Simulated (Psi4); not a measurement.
# C2H2ClSi− (SMILES C#C[SiH-]Cl): B2PLYP/def2-SVPD (density fitting for correlation)

Aim: the energy change on altering one bond length of C2H2ClSi− at B2PLYP/def2-SVPD (density fitting for correlation), from 2 runs. 

Program for the calculation: Psi4 1.11.

2 further runs of the same task are left out: 2 set aside as unsound or not needed.

**1. The system as given**

The species is C2H2ClSi− (6 atoms), meant as a singlet with charge -1. As SMILES, `C#C[SiH-]Cl`. The coordinates come from a GFN2-xTB relaxation.

Bond lengths: C1–C2 1.207 Å, C2–Si3 1.864 Å, Si3–Cl4 2.314 Å, C1–H5 1.058 Å, Si3–H6 1.496 Å. Angles: C1–C2–Si3 165.5°, C2–Si3–Cl4 98.2°, C2–C1–H5 176.1°, C2–Si3–H6 98.2°, Cl4–Si3–H6 94.0°.

**2. A single-point energy at B2PLYP/def2-SVPD (density fitting for correlation)**

Input file c2h2clsi.py:

```python
import psi4

psi4.set_memory('1600 MB')
psi4.set_num_threads(1)
psi4.core.set_output_file('output.dat', False)

mol = psi4.geometry("""
-1 1
C
C 1 1.207217
Si 2 1.864094 1 165.50515
Cl 3 2.313709 2 98.23483 1 -109.43291
H 1 1.057589 4 147.19647 3 170.95156
H 3 1.495515 2 98.19876 1 155.24632
symmetry c1
no_reorient
no_com
""")

options = {'puream': True, 'e_convergence': 1e-09, 'd_convergence': 1e-08, 'scf_type': 'pk', 'dft_radial_points': 99, 'dft_spherical_points': 590, 'num_frozen_docc': 12}
psi4.set_options(options)

energy_value, wavefunction = psi4.energy("b2plyp/def2-SVPD", molecule=mol, return_wfn=True)
print('E =', round(energy_value, 9))
```

Launch:

```
$ python c2h2clsi.py
```

output.dat:

```text
[...]
  Running in c1 symmetry.
[...]
  Nuclear repulsion =  157.032046402477391
[...]
  Multiplicity = 1
[...]
  Nalpha       = 23
  Nbeta        = 23
[...]
    Number of basis functions: 107
[...]
   @RKS iter   1:  -826.13023746296847   -7.62250e-01   4.81705e-03 DIIS/ADIIS
[...]
   @RKS iter  13:  -826.31107372104088   -2.16005e-12   3.52957e-09 DIIS
[...]
    Orbital Energies [Eh]
    ---------------------
    Doubly Occupied:
       1A   -102.670814     2A    -67.040499     3A    -10.460603
       4A    -10.451600     5A     -9.700236     6A     -7.344666
       7A     -7.341389     8A     -7.341143     9A     -5.446488
      10A     -3.704701    11A     -3.702381    12A     -3.699760
      13A     -0.707621    14A     -0.688699    15A     -0.477184
      16A     -0.409831    17A     -0.259114    18A     -0.226387
      19A     -0.197590    20A     -0.176649    21A     -0.169899
      22A     -0.164631    23A     -0.056218
[...]
  @RKS Final Energy:  -826.31107372104088
   => Energetics <=
    Nuclear Repulsion Energy =            157.0320464024773912
    One-Electron Energy =               -1461.0486913232962252
    Two-Electron Energy =                 506.7453425164795817
    DFT Exchange-Correlation Energy =     -29.0397713167016605
    Empirical Dispersion Energy =           0.0000000000000000
    VV10 Nonlocal Energy =                  0.0000000000000000
    Total Energy =                       -826.3110737210408843
[...]
 Multipole Moments:
 ------------------------------------------------------------------------------------
     Multipole            Electronic (a.u.)      Nuclear  (a.u.)        Total (a.u.)
 ------------------------------------------------------------------------------------
 L = 1.  Multiply by 2.5417464519 to convert [e a0] to [Debye]
 Dipole X            :         -3.4099608            3.3723940           -0.0375667
 Dipole Y            :         -0.4079514            0.6792315            0.2712801
 Dipole Z            :          2.4874184           -3.2925980           -0.8051796
 Magnitude           :                                                    0.8504813
[...]
```

On the terminal:

```text
E = -826.484146547
```

Run time: 17 s. Hardware: 1 thread of Intel Xeon Platinum 8488C (Sapphire Rapids), shared host; peak memory 0.59 GiB.

**3. The distorted shape**

Input file job.json:

```json
{
  "schema_name": "qcschema_input",
  "schema_version": 1,
  "molecule": {
    "schema_name": "qcschema_molecule",
    "schema_version": 2,
    "symbols": ["C", "C", "Si", "Cl", "H", "H"],
    "geometry": [1.57784573, 1.07868591, -3.05777718, 0.47299845, 0.65324053, -0.71660304, -0.1787114, 0.20293769, 2.715801, -0.97027988, -4.0964916, 2.64416149, 2.30145965, 1.36329756, -4.89886175, -2.91509152, 0.90931731, 2.70253513],
    "molecular_charge": -1,
    "molecular_multiplicity": 1,
    "fix_symmetry": "c1"
  },
  "driver": "energy",
  "model": {
    "method": "b2plyp",
    "basis": "def2-SVPD"
  },
  "keywords": {
    "puream": true,
    "e_convergence": 1e-09,
    "d_convergence": 1e-08,
    "scf_type": "pk",
    "dft_radial_points": 99,
    "dft_spherical_points": 590,
    "num_frozen_docc": 12
  }
}
```

Launch:

```
$ psi4 --qcschema job.json -n 1 --memory 1600MB
```

stdout:

```text
[...]
  Running in c1 symmetry.
[...]
  Nuclear repulsion =  153.413863686665309
[...]
  Multiplicity = 1
[...]
  Nalpha       = 23
  Nbeta        = 23
[...]
    Number of basis functions: 107
[...]
   @RKS iter   1:  -826.12776182816447   -9.65544e-01   4.06984e-03 DIIS/ADIIS
[...]
   @RKS iter  14:  -826.26960474363693   -3.75167e-12   3.15544e-09 DIIS
[...]
    Orbital Energies [Eh]
    ---------------------
    Doubly Occupied:
       1A   -102.675447     2A    -67.050595     3A    -10.500066
       4A    -10.498984     5A     -9.704863     6A     -7.349330
       7A     -7.345982     8A     -7.345733     9A     -5.456259
      10A     -3.714308    11A     -3.712215    12A     -3.709588
      13A     -0.711254    14A     -0.648319    15A     -0.491550
      16A     -0.405044    17A     -0.266153    18A     -0.228489
      19A     -0.193204    20A     -0.175258    21A     -0.156508
      22A     -0.143533    23A     -0.060668
[...]
  @RKS Final Energy:  -826.26960474363693
   => Energetics <=
    Nuclear Repulsion Energy =            153.4138636866653087
    One-Electron Energy =               -1453.5691376839754412
    Two-Electron Energy =                 502.8534070141847678
    DFT Exchange-Correlation Energy =     -28.9677377605116035
    Empirical Dispersion Energy =           0.0000000000000000
    VV10 Nonlocal Energy =                  0.0000000000000000
    Total Energy =                       -826.2696047436369327
[...]
 Multipole Moments:
 ------------------------------------------------------------------------------------
     Multipole            Electronic (a.u.)      Nuclear  (a.u.)        Total (a.u.)
 ------------------------------------------------------------------------------------
 L = 1.  Multiply by 2.5417464519 to convert [e a0] to [Debye]
 Dipole X            :         -0.2224857            0.2507464            0.0282607
 Dipole Y            :         -3.7850162            3.7825559           -0.0024603
 Dipole Z            :          2.4695304           -3.0450731           -0.5755428
 Magnitude           :                                                    0.5762414
[...]
```

The result, in JSON:

```text
{
 "driver": "energy",
 "model": {
  "method": "b2plyp",
  "basis": "def2-SVPD"
 },
 "success": true,
 "return_result": -826.4556770798013,
 "properties": {
  "calcinfo_nbasis": 107,
  "calcinfo_nmo": 107,
  "calcinfo_nalpha": 23,
  "calcinfo_nbeta": 23,
  "calcinfo_natom": 6,
  "nuclear_repulsion_energy": 153.4138636866653,
  "return_energy": -826.4556770798013,
  "scf_one_electron_energy": -1453.5691376839754,
  "scf_two_electron_energy": 502.85340701418477,
  "scf_xc_energy": -28.967737760511604,
  "scf_dipole_moment": [0.02826073678720198, -0.002460303700253963, -0.5755427573467977],
  "scf_total_energy": -826.2696047436369,
  "scf_iterations": 14
 }
}
```

Wall time 19 s (1 thread of Intel Xeon Platinum 8488C (Sapphire Rapids), shared host); peak memory 0.59 GiB.

**4. Outcome**

Level: B2PLYP/def2-SVPD (density fitting for correlation), 12 core orbitals frozen.

| quantity | value |
| --- | --- |
| first shape: total energy | -826.48415 Eh |
| first shape: HOMO energy (SCF part's orbitals) | -1.53 eV |
| first shape: LUMO energy (SCF part's orbitals) | 4.87 eV |
| first shape: HOMO–LUMO gap (to an unbound level, set by the basis) | 6.40 eV |
| distorted shape: total energy | -826.45568 Eh |
| distorted shape: HOMO energy (SCF part's orbitals) | -1.65 eV |
| distorted shape: LUMO energy (SCF part's orbitals) | 4.43 eV |
| distorted shape: HOMO–LUMO gap (to an unbound level, set by the basis) | 6.08 eV |
| energy change with the C1–C2 bond stretched from 1.207 to 1.388 Å | 0.775 eV |

**Reading.** With the C1–C2 bond stretched from 1.207 to 1.388 Å the energy rises by 0.77 eV (17.9 kcal/mol). The first shape isn't relaxed at this level, so the change isn't measured from a minimum.
